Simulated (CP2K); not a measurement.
# PBE/DZVP-MOLOPT-SR-GTH (core potential) run of GeSiH4O (SMILES [SiH3][O][GeH])

What is the vertical singlet–triplet gap of GeSiH4O at PBE/DZVP-MOLOPT-SR-GTH (core potential)? 

The calculation is run with CP2K 2026.2.

## Step 1: The structure to begin with

The species is GeSiH4O (7 atoms), meant as a singlet with charge 0. SMILES: `[SiH3][O][GeH]`. The shape is that of a PBE0-D4/def2-TZVP optimisation. This is one conformer, not always the lowest.

Bond lengths: Si1–O2 1.643 Å, O2–Ge3 1.789 Å, Si1–H4 1.490 Å, Si1–H5 1.485 Å, Si1–H6 1.485 Å, Ge3–H7 1.605 Å. Angles: Si1–O2–Ge3 134.1°, O2–Si1–H4 110.8°, O2–Si1–H5 109.3°, O2–Si1–H6 109.3°, O2–Ge3–H7 93.5°, H4–Si1–H5 109.1°, H4–Si1–H6 109.1°, H5–Si1–H6 109.4°.

## Step 2: The energy at PBE/DZVP-MOLOPT-SR-GTH (core potential)

The input, mol.inp:

```
&GLOBAL
    PROJECT_NAME mol
    RUN_TYPE ENERGY
    PRINT_LEVEL MEDIUM
&END GLOBAL
&FORCE_EVAL
    METHOD QS
    &DFT
        BASIS_SET_FILE_NAME BASIS_MOLOPT
        POTENTIAL_FILE_NAME GTH_POTENTIALS
        &QS
            METHOD GPW
            EPS_DEFAULT 1.0E-10
        &END QS
        # real-space grids
        &MGRID
            CUTOFF 400
            REL_CUTOFF 50
            NGRIDS 4
        &END MGRID
        &POISSON
            PERIODIC NONE
            POISSON_SOLVER MULTIPOLE
        &END POISSON
        # SCF settings
        &SCF
            SCF_GUESS ATOMIC
            EPS_SCF 1.0E-06
            MAX_SCF 80
            ADDED_MOS 3
            &DIAGONALIZATION
                ALGORITHM STANDARD
            &END DIAGONALIZATION
            &MIXING
                METHOD BROYDEN_MIXING
                ALPHA 0.2
                NBUFFER 8
            &END MIXING
        &END SCF
        # functional
        &XC
            &XC_FUNCTIONAL PBE
            &END XC_FUNCTIONAL
        &END XC
        &PRINT
            &MOMENTS
                PERIODIC F
                REFERENCE COM
                MAX_MOMENT 1
            &END MOMENTS
            &MO ON
                ENERGIES T
                OCCUPATION_NUMBERS T
                NDIGITS 6
                &EACH
                    QS_SCF 0
                &END EACH
                ADD_LAST NUMERIC
            &END MO
            &HIRSHFELD OFF
            &END HIRSHFELD
        &END PRINT
    &END DFT
    &SUBSYS
        &CELL
            ABC 11.1 10.7 9.6
            PERIODIC NONE
        &END CELL
        &COORD
            Si     4.469150     5.928350     4.546400
            O      5.744350     5.138150     5.216600
            Ge     6.472250     3.521250     4.977100
            H      3.801650     5.079850     3.519100
            H      4.949950     7.178750     3.905400
            H      3.488350     6.265550     5.609300
            H      7.611650     3.762350     6.080900
        &END COORD
        &KIND Si
            BASIS_SET DZVP-MOLOPT-SR-GTH-q4
            POTENTIAL GTH-PBE-q4
        &END KIND
        &KIND O
            BASIS_SET DZVP-MOLOPT-SR-GTH-q6
            POTENTIAL GTH-PBE-q6
        &END KIND
        &KIND Ge
            BASIS_SET DZVP-MOLOPT-SR-GTH-q4
            POTENTIAL GTH-PBE-q4
        &END KIND
        &KIND H
            BASIS_SET DZVP-MOLOPT-SR-GTH-q1
            POTENTIAL GTH-PBE-q1
        &END KIND
    &END SUBSYS
&END FORCE_EVAL
```

Started as:

```sh
OMP_NUM_THREADS=1 cp2k.psmp -i mol.inp > mol.out 2>&1
```

The log of the run:

```text
CP2K| version string:                                       CP2K version 2026.2
 CP2K| Input file name                                                   mol.inp

 GLOBAL| Basis set file name                                        BASIS_MOLOPT
 GLOBAL| Potential file name                                      GTH_POTENTIALS
 GLOBAL| Coordinate file name                                      __STD_INPUT__
 GLOBAL| Method name                                                        CP2K
 GLOBAL| Project name                                                        mol
 GLOBAL| Run type                                                         ENERGY
 GLOBAL| FFT library                                                       FFTW3
 GLOBAL| Diagonalization library                                       ScaLAPACK
 GLOBAL| Global print level                                               MEDIUM
 GLOBAL| Total number of message passing processes                             1
 GLOBAL| Number of threads for this process                                    1
 GLOBAL| CPU model name            Intel(R) Xeon(R) Platinum 8375C CPU @ 2.90GHz

 CELL| Volume [angstrom^3]:                                          1140.192000
 CELL| Vector a [angstrom]:      11.100     0.000     0.000   |a| =    11.100000
 CELL| Vector b [angstrom]:       0.000    10.700     0.000   |b| =    10.700000
 CELL| Vector c [angstrom]:       0.000     0.000     9.600   |c| =     9.600000
 CELL| Angle (b,c), alpha [degree]:                                    90.000000
 CELL| Angle (a,c), beta  [degree]:                                    90.000000
 CELL| Angle (a,b), gamma [degree]:                                    90.000000
 CELL| Numerically orthorhombic:                                             YES
 CELL| Periodicity                                                          NONE

 GENERATE|  Preliminary Number of Bonds generated:                             0
 GENERATE|  Achieved consistency in connectivity generation.

 PW_GRID| Information for grid number                                          1
 PW_GRID| Cutoff [a.u.]                                                     25.8
 PW_GRID| spherical cutoff:                                                   NO
 PW_GRID|   Bounds   1              0      49                Points:          50
 PW_GRID|   Bounds   2              0      49                Points:          50
 PW_GRID|   Bounds   3              0      49                Points:          50
 PW_GRID| Volume element (a.u.^3)  0.6156E-01     Volume (a.u.^3)      7694.3971
 PW_GRID| Grid span                                                    HALFSPACE

 DFT| Spin restricted Kohn-Sham (RKS) calculation                            RKS
 DFT| Multiplicity                                                             1
 DFT| Number of spin states                                                    1
 DFT| Charge                                                                   0
 DFT| Self-interaction correction (SIC)                                       NO
 DFT| Cutoffs: density                                              1.000000E-10
 DFT|          gradient                                             1.000000E-10
 DFT|          tau                                                  1.000000E-10
 DFT|          cutoff_smoothing_range                               0.000000E+00
 DFT| XC density smoothing                                                  NONE
 DFT| XC derivatives                                                          PW

 FUNCTIONAL| PBE:

 QS| Method:                                                                 GPW
 QS| Density plane wave grid type                        NON-SPHERICAL FULLSPACE
 QS| Number of grid levels:                                                    4
 QS| Density cutoff [a.u.]:                                                200.0
 QS| Multi grid cutoff [a.u.]: 1) grid level                               200.0
 QS|                           2) grid level                                66.7
 QS|                           3) grid level                                22.2
 QS|                           4) grid level                                 7.4
 QS| Grid level progression factor:                                          3.0
 QS| Relative density cutoff [a.u.]:                                        25.0
 QS| Interaction thresholds: eps_pgf_orb:                                1.0E-05
 QS|                         eps_filter_matrix:                          0.0E+00
 QS|                         eps_core_charge:                            1.0E-12
 QS|                         eps_rho_gspace:                             1.0E-10
 QS|                         eps_rho_rspace:                             1.0E-10
 QS|                         eps_gvg_rspace:                             1.0E-05
 QS|                         eps_ppl:                                    1.0E-02
 QS|                         eps_ppnl:                                   1.0E-07

 ATOMIC KIND INFORMATION

  1. Atomic kind: Si                                    Number of atoms:       1

     Orbital Basis Set                                     DZVP-MOLOPT-SR-GTH-q4

       Number of orbital shell sets:                                           1
       Number of orbital shells:                                               5
       Number of primitive Cartesian functions:                                4
[... 175 lines left out ...]
                  Iteration          Convergence                     Energy [au]
[... 7 lines left out ...]
                                        Band Energy ::           -0.941881516273
[... 1 line left out ...]
                                   Potential Energy ::           -5.071648034121
[... 2 lines left out ...]
                                          XC Energy ::           -0.992569238249
[... 1 line left out ...]
                       Total Pseudopotential Energy ::           -7.143143335066
[... 1 line left out ...]
                    Nonlocal Pseudopotential Energy ::            0.862981140786
[... 31 lines left out ...]
 Energy components [Hartree]           Total Energy ::          -15.655885858066
[... 1 line left out ...]
                                     Kinetic Energy ::           11.754765134683
[... 2 lines left out ...]
                                        Core Energy ::          -26.153522949072
[... 1 line left out ...]
                                     Coulomb Energy ::           13.655029454351
[... 1 line left out ...]
                       Local Pseudopotential Energy ::          -39.220419683052
[... 23 lines left out ...]
                  Iteration          Convergence                     Energy [au]
[... 9 lines left out ...]
                                        Band Energy ::           -0.991816616960
[... 1 line left out ...]
                                   Potential Energy ::           -5.134885141658
[... 2 lines left out ...]
                                          XC Energy ::           -0.988567154744
[... 1 line left out ...]
                       Total Pseudopotential Energy ::           -7.185566698510
[... 1 line left out ...]
                    Nonlocal Pseudopotential Energy ::            0.436591392686
[... 26 lines left out ...]
 Energy components [Hartree]           Total Energy ::           -0.375258667122
[... 1 line left out ...]
                                     Kinetic Energy ::            0.771356566341
[... 2 lines left out ...]
                                        Core Energy ::           -0.456090715790
[... 1 line left out ...]
                                     Coulomb Energy ::            0.395050676003
[... 1 line left out ...]
                       Local Pseudopotential Energy ::           -1.238482237174
[... 21 lines left out ...]
  Step     Update method      Time    Convergence         Total energy    Change
[... 3 lines left out ...]
  Decoupling Energy:                                               0.0002393631
[... 3 lines left out ...]
  Decoupling Energy:                                               0.0003028537
[... 3 lines left out ...]
  Decoupling Energy:                                               0.0003432069
[... 3 lines left out ...]
  Decoupling Energy:                                               0.0003600003
[... 3 lines left out ...]
  Decoupling Energy:                                               0.0003701121
[... 3 lines left out ...]
  Decoupling Energy:                                               0.0003739895
[... 3 lines left out ...]
  Decoupling Energy:                                               0.0003750407
[... 3 lines left out ...]
  Decoupling Energy:                                               0.0003751895
[... 3 lines left out ...]
  Decoupling Energy:                                               0.0003751580
[... 3 lines left out ...]
  Decoupling Energy:                                               0.0003751383
[... 3 lines left out ...]
  Decoupling Energy:                                               0.0003751298
[... 2 lines left out ...]
  *** SCF run converged in    22 steps ***

  Electronic density on regular grids:        -17.9999999992        0.0000000008
  Core density on regular grids:               17.9999999975       -0.0000000025
  Total charge density on r-space grids:       -0.0000000017
  Total charge density g-space grids:          -0.0000000017

  Overlap energy of the core charge distribution:               0.00000029885795
  Self energy of the core charge distribution:                -65.78445954332497
  Core Hamiltonian energy:                                     18.08832369985274
  Hartree energy:                                              28.75524639490952
  Exchange-correlation energy:                                 -7.26005471449582

  Total energy:                                               -26.20094386420057

 MO| EIGENVALUES AND OCCUPATION NUMBERS
 MO|
 MO|  Index      Eigenvalue [a.u.]        Eigenvalue [eV]             Occupation
 MO|      1              -0.890073             -24.220122               2.000000
 MO|      2              -0.516732             -14.061001               2.000000
 MO|      3              -0.439804             -11.967667               2.000000
[... 8 lines of this table left out ...]
 MO|     12               0.042305               1.151170               0.000000
 MO| Sum:                                                              18.000000
 MO| E(Fermi):           -0.201640 a.u.         -5.486911 eV
 MO| Band gap:            0.090703 a.u.          2.468153 eV

 !-----------------------------------------------------------------------------!
                     Mulliken Population Analysis

 #  Atom  Element  Kind  Atomic population                           Net charge
       1     Si       1          3.949018                              0.050982
       2     O        2          6.577109                             -0.577109
       3     Ge       3          3.678713                              0.321287
       4     H        4          0.951515                              0.048485
       5     H        4          0.944557                              0.055443
       6     H        4          0.945419                              0.054581
       7     H        4          0.953669                              0.046331
 # Total charge                             18.000000                 -0.000000

 !-----------------------------------------------------------------------------!

 ELECTRIC/MAGNETIC MOMENTS
  Reference Point [Bohr]             11.07291722      8.24634203      9.26350408
  Charges
    Electronic=    -18.00000000    Core=    18.00000000    Total=    -0.00000000
  Dipoles are based on the traditional operator.
  Dipole moment [Debye]
    X=  0.2744501E+00 Y= -0.8427781E+00 Z= -0.2396977E+00  Total=      0.9181790

 ENERGY| Total FORCE_EVAL ( QS ) energy [hartree]            -26.200943864200575

 MEMORY| Estimated peak process memory [MiB]                                1612

 -------------------------------------------------------------------------------
 ----                             MULTIGRID INFO                            ----
 -------------------------------------------------------------------------------
 count for grid        1:          12620          cutoff [a.u.]          200.00
 count for grid        2:           6985          cutoff [a.u.]           66.67
 count for grid        3:           5515          cutoff [a.u.]           22.22
 count for grid        4:           1327          cutoff [a.u.]            7.41
 total gridlevel count  :          26447

 -------------------------------------------------------------------------------
 -                                                                             -
 -                                T I M I N G                                  -
 -                                                                             -
 -------------------------------------------------------------------------------
 SUBROUTINE                       CALLS  ASD         SELF TIME        TOTAL TIME
                                MAXIMUM       AVERAGE  MAXIMUM  AVERAGE  MAXIMUM
 CP2K                                 1  1.0    0.195    0.195   62.449   62.449
 qs_energies                          1  2.0    0.000    0.000   61.214   61.214
 scf_env_do_scf                       1  3.0    0.000    0.000   59.870   59.870
 scf_env_do_scf_inner_loop           22  4.0    0.004    0.004   59.870   59.870
 qs_ks_update_qs_env                 22  5.0    0.000    0.000   42.378   42.378
 rebuild_ks_matrix                   22  6.0    0.000    0.000   42.376   42.376
 qs_ks_build_kohn_sham_matrix        22  7.0    0.004    0.004   42.376   42.376
 fft_wrap_pw1pw2                    401 10.1    0.010    0.010   32.413   32.413
 qs_vxc_create                       22  8.0    0.001    0.001   32.347   32.347
 xc_vxc_pw_create                    22  9.0    0.504    0.504   32.346   32.346
 fft_wrap_pw1pw2_200                266 11.4    3.755    3.755   31.539   31.539
 xc_pw_derive                       132 11.0    0.002    0.002   18.579   18.579
 xc_rho_set_and_dset_create          22 10.0    0.371    0.371   18.451   18.451
 fft3d_s                            402 12.1   14.993   14.993   15.023   15.023
 xc_pw_divergence                    22 10.0    0.001    0.001   13.119   13.119
 -------------------------------------------------------------------------------

 -------------------------------------------------------------------------------
```

Wall time 64 s (1 thread of Intel Xeon Platinum 8375C at 2.90GHz (Ice Lake), shared host); peak memory 1.6 GiB.

[end of part 1 of 2]
